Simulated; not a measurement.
# Si57Ge7 defect cell: levels of theory, part 2 of 4

Aim: for Si57Ge7 defect cell, compare levels of theory.

DFT LDA, scalar-relativistic, plane waves, PAW, and further levels as typed in the inputs. Earlier steps stand in the parts before.

## 3. Relaxing cell and atoms: PBE

Against the reference cell of the series, the lattice is replaced; atoms are rattled by 0.01 Å.

File input.yaml:

```yaml
crystal:
  lattice:
    - [10.9394, 0.0, 0.0]
    - [0.0, 10.9394, 0.0]
    - [0.0, 0.0, 10.9394]
  atoms:
    - { symbol: Ge, position: [0.7504033379, -0.0003024573, 0.2522220334] }
    - { symbol: Ge, position: [0.8747695558, 0.1251001973, 0.8764465886] }
    - { symbol: Ge, position: [0.7491688462, 0.749459169, 0.0001714932] }
    - { symbol: Ge, position: [0.374698457, 0.1239096618, 0.8748127169] }
    - { symbol: Ge, position: [0.6246719848, 0.3755516496, 0.373478172] }
    - { symbol: Ge, position: [0.3743599475, 0.1260525175, 0.3766978363] }
    - { symbol: Ge, position: [0.4986185901, 0.7505894725, 0.7491035999] }
    - { symbol: Si, position: [-0.0007832725, -0.0007970082, -0.0003862259] }
    - { symbol: Si, position: [0.0009108725, 0.2506512435, 0.2500540653] }
    - { symbol: Si, position: [0.2496678877, 3.0064e-06, 0.2499031661] }
    - { symbol: Si, position: [0.2507249514, 0.2494226634, -5.6629e-06] }
    - { symbol: Si, position: [0.1249076114, 0.1249521837, 0.1252278166] }
    - { symbol: Si, position: [0.1251806864, 0.376220221, 0.3749205847] }
    - { symbol: Si, position: [0.3764274387, 0.3747204115, 0.1245632929] }
    - { symbol: Si, position: [9.20875e-05, 0.0003249159, 0.50024646] }
    - { symbol: Si, position: [0.0011810185, 0.2510415041, 0.7504519813] }
    - { symbol: Si, position: [0.249692546, -9.19743e-05, 0.7512920252] }
    - { symbol: Si, position: [0.2502022543, 0.248801787, 0.4993696499] }
    - { symbol: Si, position: [0.1244720796, 0.1260532614, 0.6249020385] }
    - { symbol: Si, position: [0.1270660244, 0.3756002335, 0.8751140893] }
    - { symbol: Si, position: [0.3746017113, 0.3758886953, 0.6247799595] }
    - { symbol: Si, position: [-0.0007533534, 0.5005193454, 1.16627e-05] }
    - { symbol: Si, position: [0.0010869524, 0.7499327264, 0.2473858823] }
    - { symbol: Si, position: [0.2507215811, 0.4982835065, 0.2514066184] }
    - { symbol: Si, position: [0.2516649585, 0.7496096391, -0.0010646854] }
    - { symbol: Si, position: [0.123722897, 0.6257977171, 0.1248152383] }
    - { symbol: Si, position: [0.1244530231, 0.8747774835, 0.3769091675] }
    - { symbol: Si, position: [0.3753171283, 0.6256816891, 0.3757101921] }
    - { symbol: Si, position: [0.3759309662, 0.8759702099, 0.1243505435] }
    - { symbol: Si, position: [-0.000196709, 0.4993045685, 0.4993499066] }
    - { symbol: Si, position: [0.0010434829, 0.7495413317, 0.7499276456] }
    - { symbol: Si, position: [0.2493666688, 0.4994575546, 0.7507205495] }
    - { symbol: Si, position: [0.2495928205, 0.749559281, 0.5004511743] }
    - { symbol: Si, position: [0.1254575089, 0.6257243748, 0.6251561004] }
    - { symbol: Si, position: [0.1233968583, 0.875576171, 0.8754555361] }
    - { symbol: Si, position: [0.375930707, 0.6242262203, 0.8773043381] }
    - { symbol: Si, position: [0.3738734427, 0.8756645275, 0.6250420089] }
    - { symbol: Si, position: [0.4995546989, 0.0007460486, -0.0002572628] }
    - { symbol: Si, position: [0.4978649452, 0.2489329593, 0.2504183576] }
    - { symbol: Si, position: [0.7520457846, 0.2486459411, -1.54902e-05] }
    - { symbol: Si, position: [0.6263261546, 0.1255547565, 0.1246566349] }
    - { symbol: Si, position: [0.8737001805, 0.1233718017, 0.3743163192] }
    - { symbol: Si, position: [0.8746632269, 0.3729440206, 0.1234517661] }
    - { symbol: Si, position: [0.5002775732, -0.0003738709, 0.499309989] }
    - { symbol: Si, position: [0.4996274758, 0.2492571578, 0.7508478675] }
    - { symbol: Si, position: [0.7514991262, 0.0018955478, 0.7506488453] }
    - { symbol: Si, position: [0.7506829923, 0.251337455, 0.5015891629] }
    - { symbol: Si, position: [0.6263393832, 0.1261081809, 0.6244198471] }
    - { symbol: Si, position: [0.6235376725, 0.375801829, 0.8749142252] }
    - { symbol: Si, position: [0.8749491096, 0.3741869566, 0.6238107653] }
    - { symbol: Si, position: [0.5012817583, 0.5004251613, -0.000973575] }
    - { symbol: Si, position: [0.500356894, 0.7502793573, 0.2504770367] }
    - { symbol: Si, position: [0.752041493, 0.4999682779, 0.248830262] }
    - { symbol: Si, position: [0.6250334046, 0.624409148, 0.1255014606] }
    - { symbol: Si, position: [0.6251924625, 0.8753167466, 0.3744816433] }
    - { symbol: Si, position: [0.8753781549, 0.6245335612, 0.3754728407] }
    - { symbol: Si, position: [0.8747248431, 0.8739776346, 0.1254557139] }
    - { symbol: Si, position: [0.4993545406, 0.5013198906, 0.5004049182] }
    - { symbol: Si, position: [0.7504275419, 0.500092642, 0.7499457448] }
    - { symbol: Si, position: [0.7478182553, 0.751117219, 0.4992559811] }
    - { symbol: Si, position: [0.6258741447, 0.6244163203, 0.6248691643] }
    - { symbol: Si, position: [0.624795062, 0.8740506835, 0.8748430361] }
    - { symbol: Si, position: [0.8754354409, 0.6246213885, 0.8738444674] }
    - { symbol: Si, position: [0.8744760082, 0.8752283647, 0.6260486883] }
scf:
  occupations: { method: gaussian, width: 0.1 }
output:
  forces: true
  stress: false
  eigenvalues: true
hamiltonian:
  xc: pbe
relax:
  f_tol: 0.01
  max_steps: 80
  cell: { stress_tol: 0.05, fix: [shape] }
kpoints:
  mp_grid: { grid: [2, 2, 2], shift: [0.5, 0.5, 0.5] }
```

Started as:

```
$ dft run input.yaml --threads 8 --pin off --max-ram 20480MiB --backend cpu --events-out ev --progress --plain --runs-dir out
```

Standard output:

```text
Warning: RAYON_NUM_THREADS=8 ignored (pool sized by the plan → 8); use --threads N
Engine: dft, x86_64-unknown-linux-gnu
Pseudopotentials: kind: paw
Pseudopotential: Ge, paw, valence charge 14, recommended cutoff 420 eV (normal), Ge.paw
Pseudopotential: Si, paw, valence charge 4, recommended cutoff 420 eV (normal), Si.paw
Functional definition: PBE
  parameter kappa = 0.804
  parameter beta = 0.06672455060314922
  exchange = pbe_x(kappa = kappa, mu = beta*pi^2/3)
  correlation = pbe_c(beta = beta)
Crystal: 64 atoms, lattice volume = 1309.123 Å³
Basis set: ecut = 420 eV, 25677 PW (Γ), exchange–correlation on 150×150×150 points (8 copies of the dense FFT grid, shifted against one another)
Bands: 227, of which v1, the nominal top of the filled ones, is band 163 counted from 1 (162 counted from 0)
Symmetry: 1 space group operations
Space group: P1 (ITA 1), of the structure as read, at distance tolerance 1.1e-4 Å
k-points: 4 of 8 (time reversal used)
Non-local potential: Ge, projectors of the file, l = 0: 2, l = 1: 2, l = 2: 3, l = 3: 1
Non-local potential: Si, projectors of the file, l = 0: 2, l = 1: 2, l = 2: 2
PAW form: soft (Blöchl's): semilocal exchange-correlation on the pseudo side does not see the compensation charge
PAW one-centre angular grid: Ge, 590 points (default); XC on 64 Gauss nodes
PAW one-centre angular grid: Si, 110 points (default); XC on 64 Gauss nodes
Initial density: superposition of atomic densities (neutral atoms: chi_scale 0, normalization atom), corrected by the library's trained network
Initial wavefunctions: pseudopotential atomic-orbital guess
Functional: x = pbe(κ = 0.804, μ = 0.2195149727645171), c = pbe(β = 0.06672455060314922)
SCF iter   1: F=—  HF=-66305.107983 eV  |F-HF|=—  |Δ(HF+E_count)|=         —  Δρ=1.20e-3  dr2=2.22e-2  ethr=1.77e-3  ⟨swp⟩=8.8  Hψ=4543  notcnv=0
preconditioner: auto → Resta (q_TF=auto, 2.164 Å⁻¹)  ε∞=5.3  [insulator: Δε(μ)=1.155 eV  Ē_g=7.874 eV  σ=0.100 eV  W_gap=1.00  n_scr=250 (ndim 8)  ℏωp=16.4 eV  f_vac=0.000  D(μ)=0.00/eV (n_scr^D=0)  ε∞_Penn≈5.3]
SCF iter   2: F=—  HF=-66305.108007 eV  |F-HF|=—  |Δ(HF+E_count)|=   2.41e-5  Δρ=7.17e-4  dr2=5.09e-3  ethr=6.82e-6  ⟨swp⟩=2.0  Hψ=1692  notcnv=0
SCF iter   3: F=—  HF=-66305.108599 eV  |F-HF|=—  |Δ(HF+E_count)|=   5.92e-4  Δρ=2.90e-4  dr2=8.33e-4  ethr=1.56e-6  ⟨swp⟩=2.0  Hψ=1332  notcnv=0
SCF iter   4: F=—  HF=-66305.108753 eV  |F-HF|=—  |Δ(HF+E_count)|=   1.54e-4  Δρ=8.54e-5  dr2=1.11e-4  ethr=2.56e-7  ⟨swp⟩=3.0  Hψ=1332  notcnv=0
SCF iter   5: F=—  HF=-66305.108797 eV  |F-HF|=—  |Δ(HF+E_count)|=   4.40e-5  Δρ=2.58e-5  dr2=9.77e-6  ethr=3.40e-8  ⟨swp⟩=2.0  Hψ=1304  notcnv=0
SCF iter   6: F=—  HF=-66305.108062 eV  |F-HF|=—  |Δ(HF+E_count)|=   7.35e-4  Δρ=5.72e-6  dr2=6.28e-7  ethr=3.00e-9  ⟨swp⟩=2.0  Hψ=1332  notcnv=0
SCF iter   7: F=-66305.108063 eV  HF=-66305.108063 eV  |F-HF|=2.67e-8  |Δ(HF+E_count)|=   6.05e-7  Δρ=1.49e-6  dr2=4.04e-8  ethr=3.07e-11  ⟨swp⟩=11.0  Hψ=4503  notcnv=0
SCF 1 converged in 7 iterations: F = -66305.108063 eV  dr2 = 4.04e-8
relax step   1: F+E_penalty+E_count = -66305.10806256 eV  Δ(F+E_penalty+E_count) = +0.000e0 eV  max|allowed force component| = 7.650e-1 eV/Å  Δτ_max = 0.0000 Å  P = +1.362 GPa  Ω = 1309.123 Å³  fix = [alpha, beta, gamma, b/a, c/a]  reactions: b/a -0.000, c/a +0.001 GPa; alpha -0.076, beta +0.034, gamma +0.007 GPa/rad  (7 SCF iters, dr2 threshold 1.00e-7 eV, accepted)
[... 13 lines left out ...]
relax step   2: F+E_penalty+E_count = -66305.54506390 eV  Δ(F+E_penalty+E_count) = -4.370e-1 eV  max|allowed force component| = 1.924e-1 eV/Å  Δτ_max = 0.0615 Å  P = +0.217 GPa  Ω = 1325.363 Å³  energy of the carried Pulay correction = -2.283e-3 eV  fix = [alpha, beta, gamma, b/a, c/a]  reactions: b/a +0.000, c/a -0.001 GPa; alpha -0.018, beta +0.007, gamma +0.002 GPa/rad  (6 SCF iters, dr2 threshold 6.40e-6 eV, accepted)
[... 22 lines left out ...]
relax step   4: F+E_penalty+E_count = -66305.56939539 eV  Δ(F+E_penalty+E_count) = -2.889e-3 eV  max|allowed force component| = 5.845e-3 eV/Å  Δτ_max = 0.0000 Å  P = -0.003 GPa  Ω = 1328.846 Å³  fix = [alpha, beta, gamma, b/a, c/a]  reactions: b/a +0.000, c/a -0.001 GPa; alpha +0.000, beta -0.002, gamma -0.001 GPa/rad  stress off target by 3.29e-3 GPa on what of the cell is left free  SCF on the basis re-selected at this cell (its energy is not comparable with the rows above)  (7 SCF iters)
[... 1 line left out ...]
SCF converged after 7 iterations
Free energy (F): -66305.569395 eV
Harris-Foulkes:  -66305.569395 eV  (|F-HF|=2.91e-11)
Internal energy: -66305.569395 eV  (E = F + TS)
E sigma→0 (E₀):  -66305.569395 eV
Fermi energy:    6.566209 eV
--- Per-component energies (eV) ---
  E_band       = -937.999001
  E_kinetic    = 3061.032099
  E_local      = -23919.422059  (includes V_loc(G=0)·N_el)
  E_nonlocal   = 4406.274937
  E_hartree    = 10478.372294
  E_xc         = -3665.904644
  E_vxc        = -3105.275363  (∫ρ·V_xc dr)
  E_paw        = -43369.581605  (= ΣΔE_a)
  E_vpaw       = -2337.353047  (= ΣTr[D̂ρ^β])
  E_aug_tail   = 0.001840  (compensation charges beyond the density's cutoff)
  E_ewald      = -13296.342257
  E_smearing   = -0.000000  (= −TS)
  E_closure    = 0.000000  (closes the sum)
  Σ components = -66305.569395   (vs F -66305.569395, Δ=0.00e0)
--- Forces (eV/Å), atoms counted from 1 ---
  atom   1  Ge    -0.00000263     0.00286866    -0.00152111
  atom   2  Ge     0.00210211     0.00136566    -0.00135759
  atom   3  Ge     0.00019987    -0.00451690    -0.00215309
  atom   4  Ge    -0.00026791    -0.00207917     0.00046336
  atom   5  Ge    -0.00139347    -0.00017671     0.00147013
  atom   6  Ge    -0.00113325     0.00215352     0.00003987
  atom   7  Ge     0.00026660    -0.00190663     0.00054609
  atom   8  Si    -0.00199251     0.00335805     0.00006597
  atom   9  Si     0.00036035    -0.00036990    -0.00035389
  atom  10  Si    -0.00147789     0.00005927     0.00107310
  atom  11  Si     0.00170046    -0.00031186    -0.00132690
  atom  12  Si    -0.00004742     0.00178255    -0.00150892
  atom  13  Si     0.00068771     0.00221165    -0.00248663
  atom  14  Si     0.00193007    -0.00047164     0.00096880
  atom  15  Si    -0.00081096     0.00090590    -0.00175105
  atom  16  Si    -0.00014051    -0.00019185     0.00005729
  atom  17  Si     0.00284014     0.00147580     0.00191702
  atom  18  Si     0.00122013    -0.00133277    -0.00018235
  atom  19  Si    -0.00122664    -0.00137031     0.00114642
  atom  20  Si    -0.00084732     0.00049647     0.00164747
  atom  21  Si     0.00096533    -0.00143071     0.00052001
  atom  22  Si     0.00224346    -0.00030914     0.00118203
  atom  23  Si     0.00041609    -0.00051982     0.00117840
  atom  24  Si    -0.00094425     0.00118910     0.00261623
  atom  25  Si     0.00148917     0.00199186     0.00056256
  atom  26  Si    -0.00009969     0.00076799    -0.00084725
  atom  27  Si    -0.00044016    -0.00122239     0.00061007
  atom  28  Si     0.00004040    -0.00349787    -0.00195463
  atom  29  Si    -0.00078124     0.00079279    -0.00215738
  atom  30  Si     0.00026675    -0.00228470    -0.00142576
  atom  31  Si     0.00028265     0.00072166     0.00112813
  atom  32  Si     0.00031931     0.00008025    -0.00040846
  atom  33  Si     0.00142520    -0.00142751     0.00237527
  atom  34  Si    -0.00016513     0.00136135    -0.00053500
  atom  35  Si    -0.00133035    -0.00011953     0.00057040
  atom  36  Si     0.00085338    -0.00117363    -0.00018741
  atom  37  Si    -0.00185331    -0.00100675    -0.00222619
  atom  38  Si    -0.00154333    -0.00328938    -0.00087749
  atom  39  Si     0.00183633    -0.00231896     0.00224552
  atom  40  Si     0.00117868    -0.00202436     0.00031020
  atom  41  Si     0.00097488     0.00074185     0.00387015
  atom  42  Si    -0.00198648    -0.00307905    -0.00041546
  atom  43  Si    -0.00031471    -0.00006228     0.00053450
  atom  44  Si     0.00195093    -0.00005479     0.00012300
  atom  45  Si    -0.00189679    -0.00007574     0.00003399
  atom  46  Si     0.00001463     0.00000525    -0.00066057
  atom  47  Si    -0.00131959     0.00042729    -0.00377544
  atom  48  Si    -0.00016051     0.00136089    -0.00021175
  atom  49  Si     0.00037710    -0.00090575     0.00017897
  atom  50  Si    -0.00256624     0.00333775     0.00203559
  atom  51  Si     0.00017405     0.00047963    -0.00412873
  atom  52  Si     0.00003715     0.00123105    -0.00186463
  atom  53  Si     0.00584496     0.00007109    -0.00030767
  atom  54  Si    -0.00173662     0.00070947     0.00272912
  atom  55  Si     0.00036122     0.00111384    -0.00198135
  atom  56  Si    -0.00256375     0.00034848     0.00176174
  atom  57  Si    -0.00233342    -0.00029878     0.00212412
  atom  58  Si    -0.00329301    -0.00136050    -0.00049096
  atom  59  Si    -0.00117395     0.00009940     0.00182716
  atom  60  Si     0.00383679    -0.00034480    -0.00007200
  atom  61  Si     0.00157201     0.00151139    -0.00054699
  atom  62  Si    -0.00083266     0.00150506    -0.00037473
  atom  63  Si    -0.00175679     0.00283815    -0.00042039
  atom  64  Si     0.00066499     0.00017203     0.00059944
  max |Σ_I F_I| component: 9.75e-7 eV/Å
--- Stress (GPa, compression-positive) ---
       -0.002522       0.000624       0.002161
        0.000624      -0.003102      -0.000413
        0.002161      -0.000413      -0.004233
  P = ⅓ Tr σ = -0.0033 GPa (-0.033 kbar)
--- Band table (eV) ---
[... 4 lines left out ...]
--- Relaxed structure (3 steps of the walk, 3 accepted, 1 SCFs on fresh bases) ---
  F+E_penalty+E_count = -66305.56939539 eV   max|allowed force component| = 5.845e-3 eV/Å   (the final SCF, on the basis selected at the relaxed cell)
  cell:  # Å, volume = 1328.8463 Å³
    - [10.99406384728155, 4.0782188272316016e-145, 1.3167350635145358e-146]
    - [4.0782188272316016e-145, 10.99406384728155, -1.7407504793429407e-144]
    - [1.3167350635145358e-146, -1.7407504793429407e-144, 10.99406384728155]
  atoms:
    - { symbol: Ge, position: [0.7504170002461, 0.0006279606879411152, 0.251046287489813] }
    - { symbol: Ge, position: [0.8753134088198896, 0.12522886727360422, 0.8752295266736314] }
    - { symbol: Ge, position: [0.7511172373042077, 0.7495599557395825, -0.0002284643591123654] }
    - { symbol: Ge, position: [0.3744643068779271, 0.12539941465901006, 0.8745852825850522] }
    - { symbol: Ge, position: [0.6257029001345981, 0.3749404721452385, 0.37496319959973634] }
    - { symbol: Ge, position: [0.3744954957965724, 0.12468626035752678, 0.37465449123034955] }
    - { symbol: Ge, position: [0.4991237655664719, 0.749750544555087, 0.7501302389147995] }
    - { symbol: Si, position: [0.0031535400263334266, -0.0015911629198205393, 0.001309128291479514] }
    - { symbol: Si, position: [0.00032642729015896246, 0.2506631103345807, 0.2504844292045898] }
    - { symbol: Si, position: [0.24809746919189846, -0.0023851125787759282, 0.2481838838036332] }
    - { symbol: Si, position: [0.24761832783552862, 0.25198097903704897, 0.001809396327655808] }
    - { symbol: Si, position: [0.12481427431618021, 0.12518584327235224, 0.12570923622216684] }
    - { symbol: Si, position: [0.12479908229227431, 0.3759208326608688, 0.3751708311884904] }
    - { symbol: Si, position: [0.37374194724515497, 0.3758738281070174, 0.12474432622834836] }
    - { symbol: Si, position: [0.0005733315009862334, -0.00020659863842613203, 0.5003342549641653] }
    - { symbol: Si, position: [0.0021662558107326626, 0.25198976039219023, 0.7486364497412211] }
    - { symbol: Si, position: [0.24736633891669232, -0.0014283167211762743, 0.7478845789138641] }
    - { symbol: Si, position: [0.24834702407153733, 0.25220919744205067, 0.5018007062419579] }
    - { symbol: Si, position: [0.12452907472216891, 0.12540121362769935, 0.6247273692659902] }
    - { symbol: Si, position: [0.12503974998502312, 0.3755347758567483, 0.8750742486107843] }
    - { symbol: Si, position: [0.37462796488738576, 0.376246302581651, 0.6256232731461253] }
    - { symbol: Si, position: [0.0005610166421701688, 0.499712905283567, -0.00032579734591156384] }
    - { symbol: Si, position: [0.0012940025749199027, 0.749179889053432, 0.25079830876647713] }
    - { symbol: Si, position: [0.24997608498620283, 0.5002824317174981, 0.25046923184639436] }
    - { symbol: Si, position: [0.24983130423235878, 0.7492836996443087, 0.0003605446279268268] }
    - { symbol: Si, position: [0.1250990832298791, 0.6246322566632297, 0.1252857529443857] }
    - { symbol: Si, position: [0.12454067207265614, 0.8745570373071864, 0.37493000269908516] }
    - { symbol: Si, position: [0.3739416979221275, 0.6253139838497631, 0.3754450019032929] }
    - { symbol: Si, position: [0.3751336757671133, 0.8737601181621605, 0.12507165074123636] }
    - { symbol: Si, position: [-9.477021021558774e-5, 0.5006216088195468, 0.4997275630685059] }
    - { symbol: Si, position: [0.00031763957567684987, 0.7496019260483647, 0.749358974155881] }
    - { symbol: Si, position: [0.24954600882357372, 0.500079987023218, 0.750689010109428] }
    - { symbol: Si, position: [0.2491406672118795, 0.7501075177719859, 0.4991848656020577] }
    - { symbol: Si, position: [0.12531727325554604, 0.6250814244438831, 0.6247459234990121] }
    - { symbol: Si, position: [0.1253986734578741, 0.8737085869995548, 0.874659168548218] }
    - { symbol: Si, position: [0.3729397350778151, 0.6229615980351362, 0.8772569105716588] }
    - { symbol: Si, position: [0.3723435404842002, 0.8760311490113053, 0.622954567757505] }
    - { symbol: Si, position: [0.5009862023959984, -0.0010839467222803147, 0.0017263802149965054] }
    - { symbol: Si, position: [0.4990779679688419, 0.2506032032500165, 0.24606428040428907] }
    - { symbol: Si, position: [0.7482000156351869, 0.25282803859715386, 0.0012063280630938067] }
    - { symbol: Si, position: [0.6235315712991013, 0.12692259860192737, 0.12313555521742016] }
    - { symbol: Si, position: [0.8778253006146108, 0.1268470489508186, 0.3775104645185242] }
    - { symbol: Si, position: [0.8754848134855893, 0.37570373464049717, 0.12502521312718248] }
    - { symbol: Si, position: [0.5012135199942838, -0.001589208834566445, 0.5017987863305954] }
    - { symbol: Si, position: [0.5021646507524061, 0.2521767356027362, 0.7479345617344635] }
    - { symbol: Si, position: [0.7488527234214245, -0.0012661855947518235, 0.7480749970719315] }
    - { symbol: Si, position: [0.7526485934875561, 0.2483949822525052, 0.5024346523845977] }
    - { symbol: Si, position: [0.6256767687179449, 0.12466375293583751, 0.6248104139775944] }
    - { symbol: Si, position: [0.6250399258206664, 0.3764888401252576, 0.8746817576295909] }
    - { symbol: Si, position: [0.876141009371856, 0.37521796758087334, 0.625010344805926] }
    - { symbol: Si, position: [0.49918498397419725, 0.4995250127713331, 0.00038956595960954545] }
    - { symbol: Si, position: [0.4990031140725969, 0.7490800153725881, 0.25102889237839565] }
    - { symbol: Si, position: [0.7522968811863429, 0.5021262558288035, 0.2487056627654098] }
    - { symbol: Si, position: [0.6230966040140007, 0.6235627997819707, 0.12660260398805803] }
    - { symbol: Si, position: [0.6235264739361481, 0.8722502287003345, 0.37724190093935583] }
    - { symbol: Si, position: [0.8758651339973739, 0.6255496363232399, 0.3746589347404204] }
    - { symbol: Si, position: [0.879691011570786, 0.8745180652830631, 0.1259384447317001] }
    - { symbol: Si, position: [0.49809930306408107, 0.5018097810702432, 0.5013064528488549] }
    - { symbol: Si, position: [0.7510252736833737, 0.49912997367175566, 0.7493807423040034] }
    - { symbol: Si, position: [0.7507555220893237, 0.7487908183139795, 0.49976975920968525] }
    - { symbol: Si, position: [0.6270806728684032, 0.6231450500861357, 0.6238136523942583] }
    - { symbol: Si, position: [0.6251060019407558, 0.8780731749323537, 0.8750884792313743] }
    - { symbol: Si, position: [0.8772487000521565, 0.6226424512804462, 0.8725577664297282] }
    - { symbol: Si, position: [0.8749579099433921, 0.8743278079915852, 0.6244850220190423] }
```

Wall time 1.8 min (8 threads of Intel Xeon Platinum 8259CL at 2.50GHz (Skylake/Cascade Lake), shared host); peak memory 5.3 GiB.

Step by step:

| step | E - E(step 1) (eV/cell) | largest force component (eV/Å) | pressure (GPa) | volume (Å³) |
| --- | --- | --- | --- | --- |
| 1 | 0.0000 | 0.7650 | 1.36 | 1309.12 |
| 2 | -0.4370 | 0.1924 | 0.22 | 1325.36 |
| 3 | -0.4584 | 0.0058 | -0.01 | 1328.85 |
| 4 | -0.4613 | 0.0058 | 0.00 | 1328.85 |

Step 1 is the start. Step 4 repeats the geometry before it on a plane-wave basis chosen anew for that cell, so its energy need not be comparable with the rows above.

|  | before | after | change |
| --- | --- | --- | --- |
| a (Å) | 10.939 | 10.994 | +0.5 % |
| b (Å) | 10.939 | 10.994 | +0.5 % |
| c (Å) | 10.939 | 10.994 | +0.5 % |
| volume (Å³/atom) | 20.46 | 20.76 | +1.5 % |
| shortest distance (Å) | 2.331 | 2.355 | +1.0 % |
| space group (0.01 Å) | P1 | P1 | same |

[end of part 2 of 4]
